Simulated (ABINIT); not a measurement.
Crystal: CuF.

```xyz
2
Lattice="2.4710 0.0000 0.0000 0.0000 2.4710 0.0000 0.0000 0.0000 3.4165" Properties=species:S:1:pos:R:3 pbc="T T T"
Cu    0.0000    0.0000    0.0000
F     1.2355    1.2355    1.7083
```

The cell was built by a generator and needn't be a form met in nature.

- Program: ABINIT 10.8.3 (patched build)
- Task: single point
- Functional: PBE
- Potentials or basis: JTH PAW PBE v2.0
- Cutoff: 707 eV
- k mesh: 11 × 11 × 8
- Occupations: fermi-dirac, width 0.05 eV
- Spin: no spin polarisation

On this cell: pressure 3.8 GPa; largest force under 0.003 eV/Å; band gap on the k mesh none (metal or under the smearing width).

The same run follows on a disturbed copy (atoms moved at random, drawn with an rms of 0.05 Å):

```
Cu F
1.0
     2.47101    0.00000    0.00000
     0.00000    2.47101    0.00000
     0.00000    0.00000    3.41650
Cu F
1 1
Direct
  0.00168 0.00618 0.98578
  0.51059 0.50266 0.50954
```

**Question.** What does the disturbed cell give?

**Answer.** The energy (extrapolated to zero smearing) moves by +0.2 meV/atom; pressure 4.2 GPa; largest force 0.028 eV/Å; band gap on the k mesh none (metal or under the smearing width).

Forces in eV/Å, atoms in the order of the input:
```
Cu  -0.019  0.006  0.020
F    0.019 -0.006 -0.020
```

Stress tensor (GPa, compression positive):
```
 11.69   0.00   0.03
  0.00  11.67  -0.01
  0.03  -0.01 -10.83
```

Caveats: the run has no spin polarisation; semilocal functionals often make such compounds metallic where correlation or magnetic order opens a gap, which also shifts bond lengths.

Of two timed runs behind this (PBE single point; inputs of 2 atoms), the shorter took 46 s of wall time and the longer 3.5 min, on one thread of Arm Neoverse V2. Launch command: `abinit run.abi > log 2>&1`. The hosts were shared, so the times are rough.
